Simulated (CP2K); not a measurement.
# C4H8Se (SMILES CCCC=[Se]) at IPEA1-xTB

What is the vertical ionisation energy of C4H8Se at IPEA1-xTB? Input form: an ASE script.

Program for the calculation: CP2K 2026.2.

2 further runs of the same task are left out: 1 that didn't finish, 1 set aside as unsound or not needed.

## (1) The structure to begin with

C4H8Se: 13 atoms, total charge 0, spin state singlet. As SMILES, `CCCC=[Se]`. The shape comes from GFN2-xTB, which is rough for such elements, and wasn't checked as a minimum. This is one conformer, not always the lowest.

Bond lengths: C1–C2 1.523 Å, C2–C3 1.526 Å, C3–C4 1.484 Å, C4–Se5 1.753 Å, C1–H6 1.087 Å, C1–H7 1.089 Å, C1–H8 1.089 Å, C2–H9 1.092 Å, C2–H10 1.092 Å, C3–H11 1.096 Å, C3–H12 1.098 Å, C4–H13 1.088 Å. Some angles: C1–C2–C3 111.8°, C2–C3–C4 115.7°, C3–C4–Se5 127.9°, C1–C2–H9 109.4°, C1–C2–H10 109.6°, C3–C2–H9 109.1°, C3–C2–H10 109.0°, C2–C1–H6 110.4°, C2–C1–H7 110.6°, C2–C1–H8 110.7°.

## (2) Energy and forces at IPEA1-xTB

Contents of job.py:

```python
import numpy as np
from ase import Atoms
from ase.calculators.cp2k import CP2K

atoms = Atoms(['C', 'C', 'C', 'C', 'Se', 'H', 'H', 'H', 'H', 'H', 'H', 'H', 'H'],
              positions=[(-1.397470, 0.361210, 0.616060),
                         (0.108620, 0.335500, 0.837950),
                         (0.798180, -0.675070, -0.074230),
                         (0.932480, -0.272560, -1.495790),
                         (0.714420, 1.322870, -2.189040),
                         (-1.863030, 1.100020, 1.264140),
                         (-1.627930, 0.619330, -0.416380),
                         (-1.834530, -0.612280, 0.832940),
                         (0.318120, 0.078090, 1.877850),
                         (0.523510, 1.327160, 0.647470),
                         (0.273100, -1.636080, -0.035550),
                         (1.814330, -0.869920, 0.293920),
                         (1.240200, -1.078270, -2.159340)])
atoms.set_cell([13.7, 13.0, 14.1])
atoms.center()
template = """
&FORCE_EVAL
    METHOD QUICKSTEP
    &DFT
        &QS
            METHOD XTB
            EPS_DEFAULT 1.0E-10
            &XTB
                GFN_TYPE TBLITE
                &TBLITE
                    METHOD IPEA1
                &END TBLITE
                CHECK_ATOMIC_CHARGES F
            &END XTB
        &END QS
        &POISSON
            PERIODIC NONE
            POISSON_SOLVER ANALYTIC
        &END POISSON
        &SCF
            SCF_GUESS ATOMIC
            EPS_SCF 1.0E-07
            MAX_SCF 150
            ADDED_MOS 2
            &DIAGONALIZATION
                ALGORITHM STANDARD
            &END DIAGONALIZATION
            &MIXING
                METHOD DIRECT_P_MIXING
                ALPHA 0.4
            &END MIXING
        &END SCF
        &PRINT
            &MOMENTS
                PERIODIC F
                REFERENCE COM
                MAX_MOMENT 1
            &END MOMENTS
            &MO ON
                ENERGIES T
                OCCUPATION_NUMBERS T
                NDIGITS 6
                &EACH
                    QS_SCF 0
                &END EACH
                ADD_LAST NUMERIC
            &END MO
            &HIRSHFELD OFF
            &END HIRSHFELD
        &END PRINT
    &END DFT
    &SUBSYS
    &END SUBSYS
&END FORCE_EVAL
"""
calculator = CP2K(command="cp2k.psmp -s", label="gas", inp=template, basis_set=None, basis_set_file=None, potential_file=None, pseudo_potential=None, xc=None, cutoff=None, max_scf=None, charge=None, uks=False,
            force_eval_method=None, print_level="LOW", poisson_solver=None, stress_tensor=False)
atoms.calc = calculator
e = atoms.get_potential_energy()
f = atoms.get_forces()
print(f"energy = {e:.6f} eV")
print("forces (eV/angstrom):")
for s, v in zip(atoms.get_chemical_symbols(), f):
    print(f"{s:2s} {v[0]:10.5f} {v[1]:10.5f} {v[2]:10.5f}")
```

The run is started by

```bash
$ OMP_NUM_THREADS=1 python job.py
```

Standard output:

```text
energy = -479.699037 eV
forces (eV/angstrom):
C     0.10350   -0.02624   -0.09406
C     0.02988   -0.00883   -0.21107
C    -0.01481    0.09095   -0.35898
C     0.18889   -0.88539    0.24224
Se   -0.11079    0.65992   -0.17420
H    -0.09526    0.15786    0.15336
H    -0.04765    0.02069   -0.10923
H    -0.06187   -0.14698    0.04235
H     0.02192   -0.02310    0.13002
H     0.03737    0.09870    0.08382
H     0.05311   -0.03079    0.05832
H    -0.02088   -0.02100    0.00305
H    -0.08340    0.11420    0.23437
```

gas.out:

```text
CP2K| version string:                                       CP2K version 2026.2
 CP2K| Input file name                                                   gas.inp

 GLOBAL| Basis set file name                                           BASIS_SET
 GLOBAL| Potential file name                                           POTENTIAL
 GLOBAL| Coordinate file name                                      __STD_INPUT__
 GLOBAL| Method name                                                        CP2K
 GLOBAL| Project name                                                        gas
 GLOBAL| Run type                                                   ENERGY_FORCE
 GLOBAL| FFT library                                                       FFTW3
 GLOBAL| Diagonalization library                                       ScaLAPACK
 GLOBAL| Global print level                                                  LOW
 GLOBAL| Total number of message passing processes                             1
 GLOBAL| Number of threads for this process                                    1
 GLOBAL| CPU model name                                                  UNKNOWN

 GENERATE|  Preliminary Number of Bonds generated:                             0
 GENERATE|  Achieved consistency in connectivity generation.

 *** WARNING in qs_kind_types.F:2330 :: Information provided in the input ***
[... 5 lines left out ...]
 *** WARNING in qs_kind_types.F:2330 :: Information provided in the input ***
[... 78 lines left out ...]
  *** SCF run converged in    16 steps ***
[... 2 lines left out ...]
  Repulsive potential energy:                                   0.28347538328011
[... 1 line left out ...]
  Self-consistent dispersion energy:                            0.00000000000000
[... 2 lines left out ...]
  Electronic entropic energy:                                  -0.00000000000000
[... 2 lines left out ...]
  Total energy:                                               -17.62861602385386
[... 2 lines left out ...]
 TB_DIPOLE| Dipole type                                             non-periodic
[... 1 line left out ...]
 TB_DIPOLE| Moment [a.u.]           0.06813440      -0.62261456       0.48574368
[... 1 line left out ...]
 TB_DIPOLE| Derivative [a.u.]       0.00000000       0.00000000       0.00000000
[... 39 lines left out ...]
 -------------------------------------------------------------------------------
```

It took 0.8 s on 1 thread of Arm Neoverse V1, shared host.

## (3) The doublet cation

Contents of calc.py:

```python
import numpy as np
from ase import Atoms
from ase.calculators.cp2k import CP2K

atoms = Atoms(['C', 'C', 'C', 'C', 'Se', 'H', 'H', 'H', 'H', 'H', 'H', 'H', 'H'],
              positions=[(-1.397470, 0.361210, 0.616060),
                         (0.108620, 0.335500, 0.837950),
                         (0.798180, -0.675070, -0.074230),
                         (0.932480, -0.272560, -1.495790),
                         (0.714420, 1.322870, -2.189040),
                         (-1.863030, 1.100020, 1.264140),
                         (-1.627930, 0.619330, -0.416380),
                         (-1.834530, -0.612280, 0.832940),
                         (0.318120, 0.078090, 1.877850),
                         (0.523510, 1.327160, 0.647470),
                         (0.273100, -1.636080, -0.035550),
                         (1.814330, -0.869920, 0.293920),
                         (1.240200, -1.078270, -2.159340)])
atoms.set_cell([13.7, 13.0, 14.1])
atoms.center()
cp2k_input = """
&FORCE_EVAL
   METHOD QUICKSTEP
   &DFT
      CHARGE 1
      MULTIPLICITY 2
      UKS T
      &QS
         METHOD XTB
         EPS_DEFAULT 1.0E-10
         &XTB
            GFN_TYPE TBLITE
            &TBLITE
               METHOD IPEA1
            &END TBLITE
            CHECK_ATOMIC_CHARGES F
         &END XTB
      &END QS
      &POISSON
         PERIODIC NONE
         POISSON_SOLVER ANALYTIC
      &END POISSON
      &SCF
         SCF_GUESS ATOMIC
         EPS_SCF 1.0E-07
         MAX_SCF 150
         ADDED_MOS 2
         &DIAGONALIZATION
            ALGORITHM STANDARD
         &END DIAGONALIZATION
         &MIXING
            METHOD DIRECT_P_MIXING
            ALPHA 0.4
         &END MIXING
         &SMEAR ON
            METHOD FERMI_DIRAC
            ELECTRONIC_TEMPERATURE [K] 300
         &END SMEAR
      &END SCF
      &PRINT
         &MOMENTS
            PERIODIC F
            REFERENCE COM
            MAX_MOMENT 1
         &END MOMENTS
         &MO ON
            ENERGIES T
            OCCUPATION_NUMBERS T
            NDIGITS 6
            &EACH
               QS_SCF 0
            &END EACH
            ADD_LAST NUMERIC
         &END MO
         &HIRSHFELD OFF
         &END HIRSHFELD
      &END PRINT
   &END DFT
   &SUBSYS
   &END SUBSYS
&END FORCE_EVAL
"""
calc = CP2K(command="cp2k.psmp -s", label="calc", inp=cp2k_input, basis_set=None, basis_set_file=None, potential_file=None, pseudo_potential=None, xc=None, cutoff=None, max_scf=None, charge=None, uks=False,
            force_eval_method=None, print_level="LOW", poisson_solver=None, stress_tensor=False)
atoms.calc = calc
print("E / eV:", round(atoms.get_potential_energy(), 6))
forces = atoms.get_forces()
print(np.array2string(forces, precision=5, suppress_small=True))
print("largest force / (eV/A): %.4f" % np.linalg.norm(forces, axis=1).max())
```

The run is started by

```bash
$ OMP_NUM_THREADS=1 python calc.py
```

Standard output:

```text
E / eV: -466.377114
[[ 0.18255 -0.13374 -0.00475]
 [-0.21136  0.10338 -0.26679]
 [-0.15302  0.3154  -0.68847]
 [ 0.20394 -1.13766  1.3465 ]
 [-0.13004  0.5984  -0.26559]
 [-0.07507  0.15463  0.10604]
 [-0.01669  0.13236 -0.17006]
 [-0.03151 -0.11562  0.09544]
 [ 0.03245 -0.17523  0.04653]
 [ 0.08795  0.15685 -0.06078]
 [ 0.16381 -0.0747  -0.03519]
 [ 0.0321  -0.06453 -0.22045]
 [-0.08511  0.24046  0.11756]]
largest force / (eV/A): 1.7745
```

calc.out:

```text
CP2K| version string:                                       CP2K version 2026.2
 CP2K| Input file name                                                  calc.inp

 GLOBAL| Basis set file name                                           BASIS_SET
 GLOBAL| Potential file name                                           POTENTIAL
 GLOBAL| Coordinate file name                                      __STD_INPUT__
 GLOBAL| Method name                                                        CP2K
 GLOBAL| Project name                                                       calc
 GLOBAL| Run type                                                   ENERGY_FORCE
 GLOBAL| FFT library                                                       FFTW3
 GLOBAL| Diagonalization library                                       ScaLAPACK
 GLOBAL| Global print level                                                  LOW
 GLOBAL| Total number of message passing processes                             1
 GLOBAL| Number of threads for this process                                    1
 GLOBAL| CPU model name                                                  UNKNOWN

 GENERATE|  Preliminary Number of Bonds generated:                             0
 GENERATE|  Achieved consistency in connectivity generation.

 *** WARNING in qs_kind_types.F:2330 :: Information provided in the input ***
[... 5 lines left out ...]
 *** WARNING in qs_kind_types.F:2330 :: Information provided in the input ***
[... 98 lines left out ...]
  *** SCF run converged in    28 steps ***
[... 2 lines left out ...]
  Repulsive potential energy:                                   0.28347538328011
[... 1 line left out ...]
  Self-consistent dispersion energy:                            0.00000000000000
[... 2 lines left out ...]
  Electronic entropic energy:                                  -0.00000144938232
[... 2 lines left out ...]
  Total energy:                                               -17.13904431976545
[... 2 lines left out ...]
 TB_DIPOLE| Dipole type                                             non-periodic
[... 1 line left out ...]
 TB_DIPOLE| Moment [a.u.]           0.32686727      -1.21313485       0.55731283
[... 1 line left out ...]
 TB_DIPOLE| Derivative [a.u.]       0.00000000       0.00000000       0.00000000
[... 49 lines left out ...]
 -------------------------------------------------------------------------------
```

Run time: 0.9 s. Hardware: 1 thread of Arm Neoverse V1, shared host.

## (4) Outcome

At IPEA1-xTB:

| quantity | value |
| --- | --- |
| singlet C4H8Se: total energy | -17.62862 Eh |
| singlet C4H8Se: dipole moment (from atomic charges alone) | 2.01 D |
| singlet C4H8Se: HOMO energy | -10.50 eV |
| singlet C4H8Se: LUMO energy | -8.19 eV |
| singlet C4H8Se: HOMO–LUMO gap | 2.31 eV |
| doublet cation: total energy | -17.13904 Eh |
| doublet cation: HOMO energy (highest over α and β) | -16.70 eV |
| doublet cation: LUMO energy (lowest over α and β) | -16.21 eV |
| vertical ionisation energy (to the doublet cation) | 13.322 eV |

**Reading.** Removing an electron at fixed nuclei costs 13.32 eV (1285 kJ/mol). No empirical shift is applied, and without it xTB methods put this difference several eV too high. The dipole (singlet C4H8Se) comes from point charges on the atoms alone, without atomic dipoles, so it is partial.
